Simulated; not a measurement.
# MnPt: magnetic order and moments, part 2 of 2

This session on MnPt sets out to sweep the held total moment.

DFT PBE, scalar-relativistic, plane waves, PAW. Earlier steps stand in the parts before.

## 6. Held total moment set to 2.5 μB

Input file input.yaml:

```yaml
crystal:
  lattice:
    - [3.1241065646, 0.0, 0.0]
    - [0.0, 3.1241065646, 0.0]
    - [0.0, 0.0, 3.1241065646]
  atoms:
    - { symbol: Mn, position: [0.0, 0.0, 0.0] }
    - { symbol: Pt, position: [0.5, 0.5, 0.5] }
basis:
  ecutwfc: 420
kpoints:
  mp_grid: { grid: [14, 14, 14] }
hamiltonian:
  xc: pbe
scf:
  occupations: { method: gaussian, width: 0.1 }
  lower_state_search: "off"
output:
  forces: true
  stress: true
  eigenvalues: true
magnetization:
  spin_polarized: true
  initial_magnetization: 2.5
  spin_locking: { lock_magnetization: hard }
```

Command:

```console
$ dft run input.yaml --threads 1 --pin off --max-ram 2560MiB --backend cpu --events-out ev --progress --plain --runs-dir out
```

Log, shortened:

```text
Warning: output.stress: scf.convergence.dr2_threshold = 1e-7 eV (the SCF's general default) is looser than the 2e-10 eV advised for a printed stress (1e-10 eV for each atom of the cell: 2). What an SCF threshold leaves in a stress goes as its square root, and in the free energy as the [...]
Warning: RAYON_NUM_THREADS=1 ignored (pool sized by the plan → 1); use --threads N
[...]
Pseudopotentials: kind: paw
Pseudopotential: Mn, paw, valence charge 15, recommended cutoff 420 eV (normal), Mn.paw
Pseudopotential: Pt, paw, valence charge 18, recommended cutoff 420 eV (normal), Pt.paw
Functional definition: PBE
[...]
Crystal: 2 atoms, lattice volume = 30.491 Å³
Basis set: ecut = 420 eV, 619 PW (Γ), exchange–correlation on 48×48×48 points (8 copies of the dense FFT grid, shifted against one another)
Bands: 22, of which v1, the nominal top of the filled ones, is band 17 counted from 1 (16 counted from 0)
Symmetry: 48 space group operations
Space group: Pm-3m (ITA 221), of the structure as read, at distance tolerance 3.1e-5 Å
[...]
SCF converged after 12 iterations
Stability checked in part: among states of this total moment the steps that led to this state did not find it unstable. No probe was made; neither looks for a lower state of another moment (fixed_total_moment; see scf.lower_state_search)
Magnetization: 2.5000 μB (17.7500 up, 15.2500 down)
Absolute magnetization: 2.8482 μB (∫|ρ↑−ρ↓|, with the PAW one-centre terms)
Spin contamination: 0.1830 ħ² per cell (⟨S²⟩ above its minimum at these occupations)
Per-site moments (μB) at R_I (Å): [(2.6027491936050597, 1.116041705242749), (-0.09856757729440395, 1.116041705242749)]
Free energy (F): -16421.750327 eV
[...]
E sigma→0 (E₀):  -16421.741639 eV
Entropy (-TS):   -0.017375 eV (-8.688 meV/atom)
Fermi energy:    18.402390 (↑ 17.959630, ↓ 18.845149) eV
[...]
--- Forces (eV/Å), atoms counted from 1 ---
  atom   1  Mn    -0.00000000     0.00000000    -0.00000000
  atom   2  Pt     0.00000000     0.00000000    -0.00000000
[...]
--- Stress (GPa, compression-positive) ---
      -11.707462      -0.000000       0.000000
       -0.000000     -11.707462       0.000000
        0.000000       0.000000     -11.707462
  P = ⅓ Tr σ = -11.7075 GPa (-117.075 kbar)
--- Band table (eV; the first three rows and the last of 240) ---
[... band rows left out ...]
[...]
```

It took 12 s on 1 thread of Arm Neoverse V1, shared host; peak memory 0.39 GiB.

This run gives -8210.8708 eV/atom at zero smearing, pressure -11.71 GPa and no gap on the mesh. Site moments in spheres: Mn +2.60, Pt -0.10 μB; cell moment 2.50 μB.

## 7. Held total moment set to 3.12 μB

Changes to input.yaml since step 6:

```diff
@@ -23,3 +23,3 @@
   spin_polarized: true
-  initial_magnetization: 2.5
+  initial_magnetization: 3.12
   spin_locking: { lock_magnetization: hard }
```

Command:

```console
$ dft run input.yaml --threads 1 --pin off --max-ram 2560MiB --backend cpu --events-out ev --progress --plain --runs-dir out
```

Log, shortened:

```text
Warning: output.stress: scf.convergence.dr2_threshold = 1e-7 eV (the SCF's general default) is looser than the 2e-10 eV advised for a printed stress (1e-10 eV for each atom of the cell: 2). What an SCF threshold leaves in a stress goes as its square root, and in the free energy as the [...]
Warning: RAYON_NUM_THREADS=1 ignored (pool sized by the plan → 1); use --threads N
[...]
Pseudopotentials: kind: paw
Pseudopotential: Mn, paw, valence charge 15, recommended cutoff 420 eV (normal), Mn.paw
Pseudopotential: Pt, paw, valence charge 18, recommended cutoff 420 eV (normal), Pt.paw
Functional definition: PBE
[...]
Crystal: 2 atoms, lattice volume = 30.491 Å³
Basis set: ecut = 420 eV, 619 PW (Γ), exchange–correlation on 48×48×48 points (8 copies of the dense FFT grid, shifted against one another)
Bands: 23, of which v1, the nominal top of the filled ones, is band 17 counted from 1 (16 counted from 0)
Symmetry: 48 space group operations
Space group: Pm-3m (ITA 221), of the structure as read, at distance tolerance 3.1e-5 Å
[...]
SCF converged after 11 iterations
Stability checked in part: among states of this total moment the steps that led to this state did not find it unstable. No probe was made; neither looks for a lower state of another moment (fixed_total_moment; see scf.lower_state_search)
Magnetization: 3.1200 μB (18.0600 up, 14.9400 down)
Absolute magnetization: 3.3640 μB (∫|ρ↑−ρ↓|, with the PAW one-centre terms)
Spin contamination: 0.1947 ħ² per cell (⟨S²⟩ above its minimum at these occupations)
Per-site moments (μB) at R_I (Å): [(3.1261828935456983, 1.116041705242749), (-0.022323369102868407, 1.116041705242749)]
Free energy (F): -16422.029421 eV
[...]
E sigma→0 (E₀):  -16422.021747 eV
Entropy (-TS):   -0.015348 eV (-7.674 meV/atom)
Fermi energy:    18.480636 (↑ 18.031477, ↓ 18.929794) eV
[...]
--- Forces (eV/Å), atoms counted from 1 ---
  atom   1  Mn    -0.00000000     0.00000000    -0.00000000
  atom   2  Pt     0.00000000    -0.00000000     0.00000000
[...]
--- Stress (GPa, compression-positive) ---
       -8.091779       0.000000       0.000000
        0.000000      -8.091779       0.000000
        0.000000       0.000000      -8.091779
  P = ⅓ Tr σ = -8.0918 GPa (-80.918 kbar)
--- Band table (eV; the first three rows and the last of 240) ---
[... band rows left out ...]
[...]
```

Wall time 12 s (1 thread of Arm Neoverse V1, shared host); peak memory 0.4 GiB.

This run gives -8211.0109 eV/atom at zero smearing, pressure -8.09 GPa and no gap on the mesh. Site moments in spheres: Mn +3.13 μB; cell moment 3.12 μB.

## 8. Held total moment set to 3.75 μB

Changes to input.yaml since step 7:

```diff
@@ -23,3 +23,3 @@
   spin_polarized: true
-  initial_magnetization: 3.12
+  initial_magnetization: 3.75
   spin_locking: { lock_magnetization: hard }
```

Command:

```console
$ dft run input.yaml --threads 1 --pin off --max-ram 2560MiB --backend cpu --events-out ev --progress --plain --runs-dir out
```

Log, shortened:

```text
[...]
SCF converged after 10 iterations
Stability checked in part: among states of this total moment the steps that led to this state did not find it unstable. No probe was made; neither looks for a lower state of another moment (fixed_total_moment; see scf.lower_state_search)
Magnetization: 3.7500 μB (18.3750 up, 14.6250 down)
Absolute magnetization: 3.8933 μB (∫|ρ↑−ρ↓|, with the PAW one-centre terms)
Spin contamination: 0.1835 ħ² per cell (⟨S²⟩ above its minimum at these occupations)
Per-site moments (μB) at R_I (Å): [(3.5661321083494717, 1.116041705242749), (0.1304767119159505, 1.116041705242749)]
Free energy (F): -16422.286157 eV
[...]
E sigma→0 (E₀):  -16422.280110 eV
Entropy (-TS):   -0.012095 eV (-6.047 meV/atom)
Fermi energy:    18.545103 (↑ 18.193309, ↓ 18.896897) eV
[...]
--- Forces (eV/Å), atoms counted from 1 ---
  atom   1  Mn    -0.00000000     0.00000000    -0.00000000
  atom   2  Pt     0.00000000    -0.00000000     0.00000000
[...]
--- Stress (GPa, compression-positive) ---
       -3.903322       0.000000       0.000000
        0.000000      -3.903322       0.000000
        0.000000       0.000000      -3.903322
  P = ⅓ Tr σ = -3.9033 GPa (-39.033 kbar)
--- Band table (eV; the first three rows and the last of 240) ---
  k-point 0 ↑: bands = ["-79.7901", "-62.5575", "-33.9999", "-33.9999", "-33.9999", "-31.2713", "-31.2713", "-31.2713", "9.5314", "12.9514", "12.9514", "15.4265", "15.4265", "15.4265", "17.0086", "17.0086", "18.2344", "18.2344", "18.2344", "25.8585", "25.8585", "25.8585", "32.5241"]
[...]
```

Wall time 11 s (1 thread of Arm Neoverse V1, shared host); peak memory 0.4 GiB.

This run gives -8211.1401 eV/atom at zero smearing, pressure -3.90 GPa and no gap on the mesh. Site moments in spheres: Mn +3.57, Pt +0.13 μB; cell moment 3.75 μB.

## 9. Held total moment set to 4.38 μB

Changes to input.yaml since step 8:

```diff
@@ -23,3 +23,3 @@
   spin_polarized: true
-  initial_magnetization: 3.75
+  initial_magnetization: 4.38
   spin_locking: { lock_magnetization: hard }
```

Command:

```console
$ dft run input.yaml --threads 1 --pin off --max-ram 2560MiB --backend cpu --events-out ev --progress --plain --runs-dir out
```

Log, shortened:

```text
[...]
SCF converged after 11 iterations
Stability checked in part: among states of this total moment the steps that led to this state did not find it unstable. No probe was made; neither looks for a lower state of another moment (fixed_total_moment; see scf.lower_state_search)
Magnetization: 4.3800 μB (18.6900 up, 14.3100 down)
Absolute magnetization: 4.4410 μB (∫|ρ↑−ρ↓|, with the PAW one-centre terms)
Spin contamination: 0.0928 ħ² per cell (⟨S²⟩ above its minimum at these occupations)
Per-site moments (μB) at R_I (Å): [(3.870298506596798, 1.116041705242749), (0.3878194758299035, 1.116041705242749)]
Free energy (F): -16422.448567 eV
[...]
E sigma→0 (E₀):  -16422.445115 eV
Entropy (-TS):   -0.006904 eV (-3.452 meV/atom)
Fermi energy:    18.720372 (↑ 18.620161, ↓ 18.820583) eV
[...]
--- Forces (eV/Å), atoms counted from 1 ---
  atom   1  Mn    -0.00000000     0.00000000     0.00000000
  atom   2  Pt     0.00000000     0.00000000     0.00000000
[...]
--- Stress (GPa, compression-positive) ---
       -0.629151       0.000000       0.000000
        0.000000      -0.629151       0.000000
        0.000000       0.000000      -0.629151
  P = ⅓ Tr σ = -0.6292 GPa (-6.292 kbar)
--- Band table (eV; the first three rows and the last of 240) ---
  k-point 0 ↑: bands = ["-79.7971", "-62.5894", "-34.0263", "-34.0263", "-34.0263", "-31.3076", "-31.3076", "-31.3076", "9.4804", "12.8972", "12.8972", "15.3742", "15.3742", "15.3742", "16.9756", "16.9756", "18.1834", "18.1834", "18.1834", "25.8086", "25.8086", "25.8086", "32.4646"]
[...]
```

Run time: 11 s. Hardware: 1 thread of Arm Neoverse V1, shared host; peak memory 0.4 GiB.

Read-out: -8211.2226 eV/atom at zero smearing, pressure -0.63 GPa and no gap on the mesh. Site moments in spheres: Mn +3.87, Pt +0.39 μB; cell moment 4.38 μB.

## 10. Held total moment set to 5 μB

Changes to input.yaml since step 9:

```diff
@@ -23,3 +23,3 @@
   spin_polarized: true
-  initial_magnetization: 4.38
+  initial_magnetization: 5.0
   spin_locking: { lock_magnetization: hard }
```

Command:

```console
$ dft run input.yaml --threads 1 --pin off --max-ram 2560MiB --backend cpu --events-out ev --progress --plain --runs-dir out
```

Log, shortened:

```text
Warning: output.stress: scf.convergence.dr2_threshold = 1e-7 eV (the SCF's general default) is looser than the 2e-10 eV advised for a printed stress (1e-10 eV for each atom of the cell: 2). What an SCF threshold leaves in a stress goes as its square root, and in the free energy as the [...]
Warning: RAYON_NUM_THREADS=1 ignored (pool sized by the plan → 1); use --threads N
[...]
Pseudopotentials: kind: paw
Pseudopotential: Mn, paw, valence charge 15, recommended cutoff 420 eV (normal), Mn.paw
Pseudopotential: Pt, paw, valence charge 18, recommended cutoff 420 eV (normal), Pt.paw
Functional definition: PBE
[...]
Crystal: 2 atoms, lattice volume = 30.491 Å³
Basis set: ecut = 420 eV, 619 PW (Γ), exchange–correlation on 48×48×48 points (8 copies of the dense FFT grid, shifted against one another)
Bands: 23, of which v1, the nominal top of the filled ones, is band 17 counted from 1 (16 counted from 0)
Symmetry: 48 space group operations
Space group: Pm-3m (ITA 221), of the structure as read, at distance tolerance 3.1e-5 Å
[...]
SCF converged after 10 iterations
Stability checked in part: among states of this total moment the steps that led to this state did not find it unstable. No probe was made; neither looks for a lower state of another moment (fixed_total_moment; see scf.lower_state_search)
Magnetization: 5.0000 μB (19.0000 up, 14.0000 down)
Absolute magnetization: 5.0160 μB (∫|ρ↑−ρ↓|, with the PAW one-centre terms)
Spin contamination: 0.0322 ħ² per cell (⟨S²⟩ above its minimum at these occupations)
Per-site moments (μB) at R_I (Å): [(4.0601533261987175, 1.116041705242749), (0.6989689292135775, 1.116041705242749)]
Free energy (F): -16422.300780 eV
[...]
E sigma→0 (E₀):  -16422.299310 eV
Entropy (-TS):   -0.002941 eV (-1.470 meV/atom)
Fermi energy:    18.948830 (↑ 19.548162, ↓ 18.349497) eV
[...]
--- Forces (eV/Å), atoms counted from 1 ---
  atom   1  Mn     0.00000000     0.00000000    -0.00000000
  atom   2  Pt     0.00000000     0.00000000    -0.00000000
[...]
--- Stress (GPa, compression-positive) ---
        2.678560      -0.000000      -0.000000
       -0.000000       2.678560       0.000000
        0.000000       0.000000       2.678560
  P = ⅓ Tr σ = 2.6786 GPa (26.786 kbar)
--- Band table (eV; the first three rows and the last of 240) ---
[... band rows left out ...]
[...]
```

Run time: 11 s. Hardware: 1 thread of Arm Neoverse V1, shared host; peak memory 0.4 GiB.

Result: -8211.1497 eV/atom at zero smearing, pressure 2.68 GPa and no gap on the mesh. Site moments in spheres: Mn +4.06, Pt +0.70 μB; cell moment 5.00 μB.

## 11. Summary: the held total moment

The total moment of the cell is held at each value, at fixed atoms.

| held moment (μB/cell) | energy above the lowest (meV/atom) | pressure (GPa) |
| --- | --- | --- |
| 0.00 | 770 | -21.0 |
| 0.62 | 707 | -16.7 |
| 1.25 | 605 | -16.2 |
| 1.88 | 485 | -14.5 |
| 2.50 | 352 | -11.7 |
| 3.12 | 212 | -8.1 |
| 3.75 | 82.5 | -3.9 |
| 4.38 | 0.00 | -0.6 |
| 5.00 | 72.9 | 2.7 |

## 12. Outcome

The summary covers parts 1 to 2.

```
                    quantity         value
held moment of lowest energy  4.38 μB/cell
```

**Reading.** The energy is lowest at 4.38 μB per cell on this grid, 770 meV/atom under the state without net moment. The pressure climbs by 23.6 GPa from the first to the last point: a larger moment wants a larger cell. Spin-orbit coupling is left out for Pt.
